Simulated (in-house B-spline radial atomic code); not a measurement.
**Fr⁺: excited configurations**

Wanted: excitation energies of Fr⁺ as differences of total energies (ΔSCF).

The numbers are computed with in-house B-spline radial atomic code version 1 (scalar-relativistic (spin-free one-electron X2C) r2SCAN, spin-polarised, spherical fractional occupations, Fermi nucleus, basis-set limit), except any that are marked as measured or tabulated.

## 1. What is computed

- element: francium (Z = 87)
- charge: +1
- electrons: 86
- configuration: [Xe] 4f14 5d10 6s2 6p6
- Hamiltonian: scalar-relativistic (X2C)
- nucleus: Fermi, rms radius 5.695 fm

The outer shells:

[Xe] 4f14 5d10 6s2 6p6
```
[Xe] core
4f [↑↓][↑↓][↑↓][↑↓][↑↓][↑↓][↑↓]
5d [↑↓][↑↓][↑↓][↑↓][↑↓]
6s [↑↓]
6p [↑↓][↑↓][↑↓]
```

Where spins are not typed, each open shell is filled with up spins first.

Settings of the run:

```ini
Z = 87
electrons = 86.0
configuration = [Xe] 4f14 5d10 6s2 6p6
hamiltonian = x2c
method = r2scan
spin_polarised = True
nucleus = fermi
rms_radius = 5.6951
mass_number = 223
atomic_mass = 223.019734241
speed_of_light = 137.035999084
```

From the earlier run of the reference: total energy -24265.089804 hartree. Levels, eight at most:

| orbital | occupation | energy (eV) | <r> (bohr) |
| --- | --- | --- | --- |
| 5p down | 3 | -152.52 | 0.8465 |
| 5p up | 3 | -152.52 | 0.8465 |
| 5d down | 5 | -63.851 | 1.036 |
| 5d up | 5 | -63.851 | 1.036 |
| 6s down | 1 | -34.267 | 1.778 |
| 6s up | 1 | -34.267 | 1.778 |
| 6p down | 3 | -17.861 | 2.224 |
| 6p up | 3 | -17.861 | 2.224 |

## 2. Configuration 1s2 2s2 2p6 3s2 3p6 3d10 4s2 4p6 4d5,4 4f14 5s2 5p6 5d10 6s2 6p6 6d0,1

In configurations, two counts after a shell (as in p1,2) give the electrons with spin up and with spin down.

Changes to the settings of step 1:

```diff
@@ -2,3 +2,3 @@
 electrons = 86.0
-configuration = [Xe] 4f14 5d10 6s2 6p6
+configuration = 1s2 2s2 2p6 3s2 3p6 3d10 4s2 4p6 4d5,4 4f14 5s2 5p6 5d10 6s2 6p6 6d0,1
 hamiltonian = x2c
```

Main fields of the result record, rounded:

```text
{
  "status": "converged",
  "scf [iteration, energy, orbital gradient]": [
    [1, -24243.9852427, 0.188],
    [2, -24244.0007953, 0.00296],
    [3, -24244.0009448, 0.00104],
    [4, -24244.0009481, 0.000528],
    [5, -24244.0009492, 3.97e-05],
    [6, -24244.0009492, 1.31e-05],
    [7, -24244.0009492, 2.89e-06],
    [8, -24244.0009492, 6.61e-07]
  ],
  "energy [hartree]": {"total": -24244.0009492, "kinetic": 28905.5069267, "nuclear": -61845.7573478, "coulomb": 9132.82330745, "xc": -436.573835556},
  "orbitals [hartree, bohr; first row names the columns]": [
    ["name", "occ", "eps", "<r>"],
    ["1s up", 1.0, -3713.824, 0.013898],
    ["1s down", 1.0, -3713.8233, 0.013898],
    ["2s up", 1.0, -681.66605, 0.061248],
    ["2s down", 1.0, -681.61174, 0.061247],
    ["2p up", 3.0, -580.22758, 0.056432],
    ["2p down", 3.0, -580.18341, 0.056429],
    ["3s up", 1.0, -169.71041, 0.15969],
    ["3s down", 1.0, -169.70178, 0.15968],
    ["3p up", 3.0, -140.8475, 0.16231],
    ["3p down", 3.0, -140.83477, 0.1623],
    ["3d up", 5.0, -111.92195, 0.14831],
    ["3d down", 5.0, -111.88672, 0.14832],
    ["4s up", 1.0, -42.287488, 0.34918],
    ["4s down", 1.0, -42.195028, 0.34918],
    ["4p up", 3.0, -32.704292, 0.37212],
    ["4p down", 3.0, -32.613239, 0.37218],
    ["4d up", 5.0, -21.812199, 0.38907],
    ["4d down", 4.0, -21.723323, 0.38926],
    ["4f up", 7.0, -10.24474, 0.39261],
    ["4f down", 7.0, -10.174137, 0.39287],
    ["5s up", 1.0, -9.0180925, 0.74355],
    ["5s down", 1.0, -9.0006554, 0.74447],
    ["5p up", 3.0, -6.1128533, 0.8322],
    ["5p down", 3.0, -6.1029352, 0.83296],
    ["5d up", 5.0, -2.7538649, 1.0027],
    ["5d down", 5.0, -2.7479694, 1.0036],
    ["6s up", 1.0, -1.4554893, 1.7053],
    ["6s down", 1.0, -1.4541324, 1.7147],
    ["6p up", 3.0, -0.79201486, 2.087],
    ["6p down", 3.0, -0.80282352, 2.1147],
    ["6d down", 1.0, -0.20384779, 3.6734]
  ],
  "sum_r [bohr^k]": {"-1": 744.3021, "1": 51.41066, "2": 75.40958},
  "energy_minus_base [hartree]": 21.0888545
}
```

Wall time 0.58 s (1 thread, shared host).

energy_minus_base is the energy less that of the reference run. Meta-GGA runs start from a PBE run whose iterations are not counted.

## 3. 1s2 2s2 2p6 3s2 3p6 3d10 4s2 4p6 4d10 4f14 5s2 5p6 5d10 6s2 6p3,2 7d1,0

Settings of the run:

```ini
Z = 87
electrons = 86.0
configuration = 1s2 2s2 2p6 3s2 3p6 3d10 4s2 4p6 4d10 4f14 5s2 5p6 5d10 6s2 6p3,2 7d1,0
hamiltonian = x2c
method = r2scan
spin_polarised = True
nucleus = fermi
rms_radius = 5.6951
mass_number = 223
atomic_mass = 223.019734241
speed_of_light = 137.035999084
```

From the record:

```text
{
  "status": "converged",
  "scf [iteration, energy, orbital gradient]": [
    [1, -24264.4070619, 0.189],
    [2, -24264.4229768, 0.00273],
    [3, -24264.4230312, 0.00109],
    [4, -24264.4230366, 0.000535],
    [5, -24264.4230387, 3.54e-05],
    [6, -24264.4230388, 6.11e-06],
    [7, -24264.4230388, 2.22e-06],
    [8, -24264.4230388, 4e-07]
  ],
  "energy [hartree]": {"total": -24264.4230388, "kinetic": 28924.8075344, "nuclear": -61937.9628775, "coulomb": 9187.13459278, "xc": -438.402288424},
  "orbitals [hartree, bohr; first row names the columns]": [
    ["name", "occ", "eps", "<r>"],
    ["1s up", 1.0, -3712.7384, 0.013898],
    ["1s down", 1.0, -3712.7367, 0.013898],
    ["2s up", 1.0, -680.55267, 0.061251],
    ["2s down", 1.0, -680.55235, 0.061251],
    ["2p up", 3.0, -579.11223, 0.056434],
    ["2p down", 3.0, -579.11117, 0.056434],
    ["3s up", 1.0, -168.75348, 0.15972],
    ["3s down", 1.0, -168.75294, 0.15972],
    ["3p up", 3.0, -139.89065, 0.16235],
    ["3p down", 3.0, -139.88987, 0.16235],
    ["3d up", 5.0, -110.93691, 0.14838],
    ["3d down", 5.0, -110.93607, 0.14838],
    ["4s up", 1.0, -41.476296, 0.35004],
    ["4s down", 1.0, -41.474771, 0.35004],
    ["4p up", 3.0, -31.926323, 0.37345],
    ["4p down", 3.0, -31.924803, 0.37344],
    ["4d up", 5.0, -21.057912, 0.39138],
    ["4d down", 5.0, -21.056165, 0.39137],
    ["4f up", 7.0, -9.5068671, 0.39761],
    ["4f down", 7.0, -9.5049101, 0.39757],
    ["5s up", 1.0, -8.7101289, 0.75289],
    ["5s down", 1.0, -8.705699, 0.7531],
    ["5p up", 3.0, -5.8741834, 0.84631],
    ["5p down", 3.0, -5.8711732, 0.84635],
    ["5d up", 5.0, -2.614029, 1.0348],
    ["5d down", 5.0, -2.6089435, 1.0324],
    ["6s up", 1.0, -1.5148642, 1.7548],
    ["6s down", 1.0, -1.4817102, 1.7492],
    ["6p up", 3.0, -0.88857948, 2.1419],
    ["6p down", 2.0, -0.85124656, 2.1468],
    ["7d up", 1.0, -0.11512517, 8.8317]
  ],
  "sum_r [bohr^k]": {"-1": 745.3575, "1": 55.66267, "2": 143.7869},
  "energy_minus_base [hartree]": 0.666764994
}
```

Wall time 0.58 s (1 thread, shared host).

## 4. Configuration 1s2 2s2 2p6 3s2 3p6 3d10 4s2 4p6 4d10 4f14 5s2 5p3,2 5d10 6s2 6p6 7d0,1

Settings of the run:

```ini
Z = 87
electrons = 86.0
configuration = 1s2 2s2 2p6 3s2 3p6 3d10 4s2 4p6 4d10 4f14 5s2 5p3,2 5d10 6s2 6p6 7d0,1
hamiltonian = x2c
method = r2scan
spin_polarised = True
nucleus = fermi
rms_radius = 5.6951
mass_number = 223
atomic_mass = 223.019734241
speed_of_light = 137.035999084
```

From the record:

```text
{
  "status": "converged",
  "scf [iteration, energy, orbital gradient]": [
    [1, -24259.3025198, 0.189],
    [2, -24259.3183911, 0.00297],
    [3, -24259.3184886, 0.0011],
    [4, -24259.3184949, 0.000548],
    [5, -24259.3184972, 3.73e-05],
    [6, -24259.3184973, 1.31e-05],
    [7, -24259.3184973, 2.12e-06],
    [8, -24259.3184973, 3.64e-07]
  ],
  "energy [hartree]": {"total": -24259.3184973, "kinetic": 28918.9810315, "nuclear": -61899.3997948, "coulomb": 9158.81873511, "xc": -437.71846911},
  "orbitals [hartree, bohr; first row names the columns]": [
    ["name", "occ", "eps", "<r>"],
    ["1s up", 1.0, -3713.1824, 0.013898],
    ["1s down", 1.0, -3713.17, 0.013898],
    ["2s up", 1.0, -680.96293, 0.06125],
    ["2s down", 1.0, -680.95999, 0.06125],
    ["2p up", 3.0, -579.52609, 0.056433],
    ["2p down", 3.0, -579.5179, 0.056433],
    ["3s up", 1.0, -169.14716, 0.15972],
    ["3s down", 1.0, -169.14299, 0.15972],
    ["3p up", 3.0, -140.28496, 0.16235],
    ["3p down", 3.0, -140.27911, 0.16235],
    ["3d up", 5.0, -111.33164, 0.14838],
    ["3d down", 5.0, -111.32507, 0.14838],
    ["4s up", 1.0, -41.859448, 0.34998],
    ["4s down", 1.0, -41.848242, 0.35001],
    ["4p up", 3.0, -32.307504, 0.37337],
    ["4p down", 3.0, -32.297109, 0.37335],
    ["4d up", 5.0, -21.437518, 0.39124],
    ["4d down", 5.0, -21.425834, 0.39113],
    ["4f up", 7.0, -9.884781, 0.39715],
    ["4f down", 7.0, -9.8709261, 0.39683],
    ["5s up", 1.0, -9.0413105, 0.74949],
    ["5s down", 1.0, -8.9759502, 0.7495],
    ["5p up", 3.0, -6.177266, 0.83948],
    ["5p down", 2.0, -6.1150338, 0.84057],
    ["5d up", 5.0, -2.8598065, 1.0135],
    ["5d down", 5.0, -2.813196, 1.018],
    ["6s up", 1.0, -1.5946379, 1.7089],
    ["6s down", 1.0, -1.590281, 1.7137],
    ["6p up", 3.0, -0.93003482, 2.077],
    ["6p down", 3.0, -0.92945479, 2.0827],
    ["7d down", 1.0, -0.11630665, 8.7074]
  ],
  "sum_r [bohr^k]": {"-1": 744.9162, "1": 56.1414, "2": 143.069},
  "energy_minus_base [hartree]": 5.77130646
}
```

It took 0.58 s on 1 thread, shared host.

## 5. Configuration 1s2 2s2 2p6 3s2 3p6 3d10 4s2 4p6 4d10 4f14 5s2 5p6 5d10 6s2 6p2,3 7p0,1

Settings of the run:

```ini
Z = 87
electrons = 86.0
configuration = 1s2 2s2 2p6 3s2 3p6 3d10 4s2 4p6 4d10 4f14 5s2 5p6 5d10 6s2 6p2,3 7p0,1
hamiltonian = x2c
method = r2scan
spin_polarised = True
nucleus = fermi
rms_radius = 5.6951
mass_number = 223
atomic_mass = 223.019734241
speed_of_light = 137.035999084
```

From the record:

```text
{
  "status": "converged",
  "scf [iteration, energy, orbital gradient]": [
    [1, -24264.5052067, 0.189],
    [2, -24264.521153, 0.00274],
    [3, -24264.5212231, 0.00108],
    [4, -24264.5212296, 0.000535],
    [5, -24264.5212327, 4.27e-05],
    [6, -24264.5212329, 1.19e-05],
    [7, -24264.5212329, 4.45e-06],
    [8, -24264.5212329, 1.69e-06],
    [9, -24264.5212329, 1.9e-07]
  ],
  "energy [hartree]": {"total": -24264.5212329, "kinetic": 28924.9218968, "nuclear": -61942.9749077, "coulomb": 9191.96155705, "xc": -438.429779101},
  "orbitals [hartree, bohr; first row names the columns]": [
    ["name", "occ", "eps", "<r>"],
    ["1s up", 1.0, -3712.6792, 0.013898],
    ["1s down", 1.0, -3712.6811, 0.013898],
    ["2s up", 1.0, -680.49554, 0.061251],
    ["2s down", 1.0, -680.49577, 0.061251],
    ["2p up", 3.0, -579.0543, 0.056434],
    ["2p down", 3.0, -579.05537, 0.056434],
    ["3s up", 1.0, -168.69619, 0.15972],
    ["3s down", 1.0, -168.69679, 0.15972],
    ["3p up", 3.0, -139.83311, 0.16235],
    ["3p down", 3.0, -139.83396, 0.16235],
    ["3d up", 5.0, -110.87936, 0.14838],
    ["3d down", 5.0, -110.88023, 0.14838],
    ["4s up", 1.0, -41.418054, 0.35004],
    ["4s down", 1.0, -41.419687, 0.35004],
    ["4p up", 3.0, -31.868088, 0.37344],
    ["4p down", 3.0, -31.869734, 0.37345],
    ["4d up", 5.0, -20.999465, 0.39137],
    ["4d down", 5.0, -21.001346, 0.39138],
    ["4f up", 7.0, -9.448215, 0.39757],
    ["4f down", 7.0, -9.4503066, 0.39761],
    ["5s up", 1.0, -8.6491804, 0.75311],
    ["5s down", 1.0, -8.6537249, 0.75289],
    ["5p up", 3.0, -5.8147215, 0.84635],
    ["5p down", 3.0, -5.8177666, 0.84636],
    ["5d up", 5.0, -2.552541, 1.0325],
    ["5d down", 5.0, -2.5581249, 1.0351],
    ["6s up", 1.0, -1.4260905, 1.7513],
    ["6s down", 1.0, -1.4604977, 1.7522],
    ["6p up", 2.0, -0.79731381, 2.1533],
    ["6p down", 3.0, -0.83316499, 2.146],
    ["7p down", 1.0, -0.1984075, 5.8329]
  ],
  "sum_r [bohr^k]": {"-1": 745.4151, "1": 52.69014, "2": 94.81991},
  "energy_minus_base [hartree]": 0.568570857
}
```

Wall time 0.64 s (1 thread, shared host).

## 6. All configurations in order

| net move | configuration | 2|M_S|+1 | energy above the reference (eV) | largest <r> (bohr) |
| --- | --- | --- | --- | --- |
| 6p → 7p, spins typed | 1s2 2s2 2p6 3s2 3p6 3d10 4s2 4p6 4d10 4f14 5s2 5p6 5d10 6s2 6p2,3 7p0,1 | 3 | 15.472 | 5.83 |
| 6p → 7d, spins typed | 1s2 2s2 2p6 3s2 3p6 3d10 4s2 4p6 4d10 4f14 5s2 5p6 5d10 6s2 6p3,2 7d1,0 | 3 | 18.144 | 8.83 |
| 5p → 7d, spins typed | 1s2 2s2 2p6 3s2 3p6 3d10 4s2 4p6 4d10 4f14 5s2 5p3,2 5d10 6s2 6p6 7d0,1 | 1 | 157.05 | 8.71 |
| 4d → 6d, spins typed | 1s2 2s2 2p6 3s2 3p6 3d10 4s2 4p6 4d5,4 4f14 5s2 5p6 5d10 6s2 6p6 6d0,1 | 1 | 573.86 | 3.67 |

**Reading.** At the bottom stands 6p → 7p, spins typed (15.472 eV), at the top 4d → 6d, spins typed (573.86 eV). 2 of them lie more than 60 % above minus the reference's highest level (17.861 eV), in the range where a state can decay by emitting an electron. The reference has 2|M_S|+1 = 1; 2 of the configurations differ from it in spin. These are spherical averages at the typed spins, not spectroscopic levels.
